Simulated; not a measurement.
A first try at vertical and adiabatic energies of changing the electron count of CH5Sn, SMILES [CH3][SnH2], using the program through its Python package.

`ch5sn.py`
```python
import itertools
import warnings

import dft as az
from ase.data import atomic_numbers, covalent_radii
import numpy as np

BASIS = 'def2-SVP'
XC = 'r2scan'
DISPERSION = 'd4'
CHARGE = 1

GEOMETRY = '''
C    -0.62660   -0.59190   -0.41010
Sn    0.60810    0.45860    0.96360
H    -0.59130   -1.64230   -0.31760
H    -1.65460   -0.25230   -0.22570
H    -0.40120   -0.26260   -1.47480
H     0.42680    2.20750    0.77120
'''


def main() -> None:
    warnings.simplefilter('ignore', az.DeckWarning)

    mol = az.Crystal.molecule()
    for line in GEOMETRY.strip().splitlines():
        symbol, *xyz = line.split()
        mol = mol.atom(symbol, [float(v) for v in xyz])

    job = (
        mol.calculation()
        .basis(gaussian=BASIS)
        .functional(XC, dispersion=DISPERSION)
        .spin('collinear', total=1)
    )
    symbols = [site.symbol for site in mol.cartesian_sites]
    start = np.array([site.position_ang for site in mol.cartesian_sites], dtype=float)
    report = job.relax(force_tolerance=0.01, max_steps=30).run(threads=1).report
    end = np.array(report['positions_ang'])

    minimum = az.Crystal.molecule()
    for symbol, place in zip(symbols, end):
        minimum = minimum.atom(symbol, place.tolist())
    ion = minimum.calculation()
    ion = ion.basis(gaussian=BASIS)
    ion = ion.functional(XC, dispersion=DISPERSION)
    ion = ion.charge(CHARGE)
    vertical = ion.run(threads=1).report
    settled = ion.relax(force_tolerance=0.01, max_steps=80).run(threads=1).report
    print(f'vertical ionisation energy   {vertical["free_energy_ev"] - report["free_energy_ev"]:.3f} eV')
    print(f'adiabatic, no zero point     {settled["free_energy_ev"] - report["free_energy_ev"]:.3f} eV')
    print(f'relaxation energy of the ion {vertical["free_energy_ev"] - settled["free_energy_ev"]:.3f} eV')
    ionised = np.array(settled['positions_ang'])
    radius = [covalent_radii[atomic_numbers[s]] for s in symbols]
    span = lambda where, i, j: np.linalg.norm(where[i] - where[j])
    bonded = [(i, j) for i, j in itertools.combinations(range(len(symbols)), 2) if min(span(end, i, j), span(ionised, i, j)) < 1.2 * (radius[i] + radius[j])]
    print('pair        before    after (A)')
    for i, j in bonded:
        print(f'{symbols[i]}{i}-{symbols[j]}{j}'.ljust(10), f'{span(end, i, j):8.4f} {span(ionised, i, j):8.4f}')
    for first, second in list(itertools.combinations(bonded, 2)):
        shared = set(first) & set(second)
        if shared and symbols[(j := shared.pop())] != 'H':
            i, k = sorted((set(first) | set(second)) - {j})
            u, v = ionised[i] - ionised[j], ionised[k] - ionised[j]
            angle = np.degrees(np.arccos(np.clip(u @ v / np.linalg.norm(u) / np.linalg.norm(v), -1, 1)))
            print(f'final angle {symbols[i]}{i}-{symbols[j]}{j}-{symbols[k]}{k}: {angle:.2f} deg')


if __name__ == '__main__':
    main()
```

Running `python ch5sn.py` prints:
```text
Traceback (most recent call last):
  File "ch5sn.py", line 71, in <module>
    main()
    ~~~~^^
  File "ch5sn.py", line 39, in main
    report = job.relax(force_tolerance=0.01, max_steps=30).run(threads=1).report
             ~~~~~~~~~~~~~~~~~~~~~~~~~~~~~~~~~~~~~~~~~~~~~~~~~^^^^^^^^^^^
  ...
dft.GaussianBasisError: a molecule whose nuclei and cores have a total charge of 32 cannot have a net charge of 0 together with 1 unpaired electrons
```
(Library frames cut from the traceback.)

Why does it end like this?

The fault: an atom is missing. The correction:

Script `ch5sn.py`:
```python
import itertools
import warnings

import dft as az
from ase.data import atomic_numbers, covalent_radii
import numpy as np

BASIS = 'def2-SVP'
XC = 'r2scan'
DISPERSION = 'd4'
CHARGE = 1

GEOMETRY = '''
C    -0.62660   -0.59190   -0.41010
Sn    0.60810    0.45860    0.96360
H    -0.59130   -1.64230   -0.31760
H    -1.65460   -0.25230   -0.22570
H    -0.40120   -0.26260   -1.47480
H     0.42680    2.20750    0.77120
H     2.30010    0.01500    0.64760
'''


def main() -> None:
    warnings.simplefilter('ignore', az.DeckWarning)

    mol = az.Crystal.molecule()
    for line in GEOMETRY.strip().splitlines():
        symbol, *xyz = line.split()
        mol = mol.atom(symbol, [float(v) for v in xyz])

    job = (
        mol.calculation()
        .basis(gaussian=BASIS)
        .functional(XC, dispersion=DISPERSION)
        .spin('collinear', total=1)
    )
    symbols = [site.symbol for site in mol.cartesian_sites]
    start = np.array([site.position_ang for site in mol.cartesian_sites], dtype=float)
    report = job.relax(force_tolerance=0.01).run(threads=1).report
    end = np.array(report['positions_ang'])

    minimum = az.Crystal.molecule()
    for symbol, place in zip(symbols, end):
        minimum = minimum.atom(symbol, place.tolist())
    ion = minimum.calculation()
    ion = ion.basis(gaussian=BASIS)
    ion = ion.functional(XC, dispersion=DISPERSION)
    ion = ion.charge(CHARGE)
    vertical = ion.run(threads=1).report
    settled = ion.relax(force_tolerance=0.01, max_steps=80).run(threads=1).report
    print(f'vertical ionisation energy   {vertical["free_energy_ev"] - report["free_energy_ev"]:.3f} eV')
    print(f'adiabatic, no zero point     {settled["free_energy_ev"] - report["free_energy_ev"]:.3f} eV')
    print(f'relaxation energy of the ion {vertical["free_energy_ev"] - settled["free_energy_ev"]:.3f} eV')
    ionised = np.array(settled['positions_ang'])
    radius = [covalent_radii[atomic_numbers[s]] for s in symbols]
    span = lambda where, i, j: np.linalg.norm(where[i] - where[j])
    bonded = [(i, j) for i, j in itertools.combinations(range(len(symbols)), 2) if min(span(end, i, j), span(ionised, i, j)) < 1.2 * (radius[i] + radius[j])]
    print('pair        before    after (A)')
    for i, j in bonded:
        print(f'{symbols[i]}{i}-{symbols[j]}{j}'.ljust(10), f'{span(end, i, j):8.4f} {span(ionised, i, j):8.4f}')
    for first, second in list(itertools.combinations(bonded, 2)):
        shared = set(first) & set(second)
        if shared and symbols[(j := shared.pop())] != 'H':
            i, k = sorted((set(first) | set(second)) - {j})
            u, v = ionised[i] - ionised[j], ionised[k] - ionised[j]
            angle = np.degrees(np.arccos(np.clip(u @ v / np.linalg.norm(u) / np.linalg.norm(v), -1, 1)))
            print(f'final angle {symbols[i]}{i}-{symbols[j]}{j}-{symbols[k]}{k}: {angle:.2f} deg')


if __name__ == '__main__':
    main()
```

The mended script runs so:

```console
$ python ch5sn.py
vertical ionisation energy   8.061 eV
adiabatic, no zero point     7.208 eV
relaxation energy of the ion 0.853 eV
pair        before    after (A)
C0-Sn1       2.1749   2.1134
C0-H2        1.0987   1.0991
C0-H3        1.0987   1.0992
C0-H4        1.1012   1.1046
Sn1-H5       1.7319   1.7009
Sn1-H6       1.7319   1.7009
final angle Sn1-C0-H2: 109.80 deg
final angle Sn1-C0-H3: 109.79 deg
final angle Sn1-C0-H4: 106.92 deg
final angle C0-Sn1-H5: 121.50 deg
final angle C0-Sn1-H6: 121.51 deg
final angle H2-C0-H3: 111.88 deg
final angle H2-C0-H4: 109.16 deg
final angle H3-C0-H4: 109.15 deg
final angle H5-Sn1-H6: 116.99 deg
```

Caveats:
- The energies are electronic: no zero-point or thermal terms, and the basis set is short of its limit. The product may relax into another structure. Each relaxation finds its nearest minimum, which needn't be the lowest.
- def2 sets replace the cores of elements past krypton by effective core potentials.
- The run takes the species as open-shell (spin multiplicity 2), which needn't be its ground state.
- Only the spin states typed were run; another state of an ion can lie lower, by up to an eV or two.
- Finished in 46 s on 1 thread of Arm Neoverse V2, with other jobs on the host, peak memory 0.24 GiB.
